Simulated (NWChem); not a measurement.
```tsv
	SMILES	formula	geometry optimised at
A	ClC(Cl)=CCl	C2HCl3	PBE0/def2-SVP
B	B	BH3	PBE0/def2-SVP
C	C1OCOCO1	C3H6O3	PBE0/def2-SVP
D	C=CC1CC1	C5H8	PBE0/def2-SVP
```

Task: Rank by dipole moment, lowest first, as NWChem gives it at B3LYP/6-31+G*. Flexible species stand in one conformer each, which need not be the lowest.

Result: B (0.00 D), D (0.62 D), A (0.93 D), C (2.04 D)
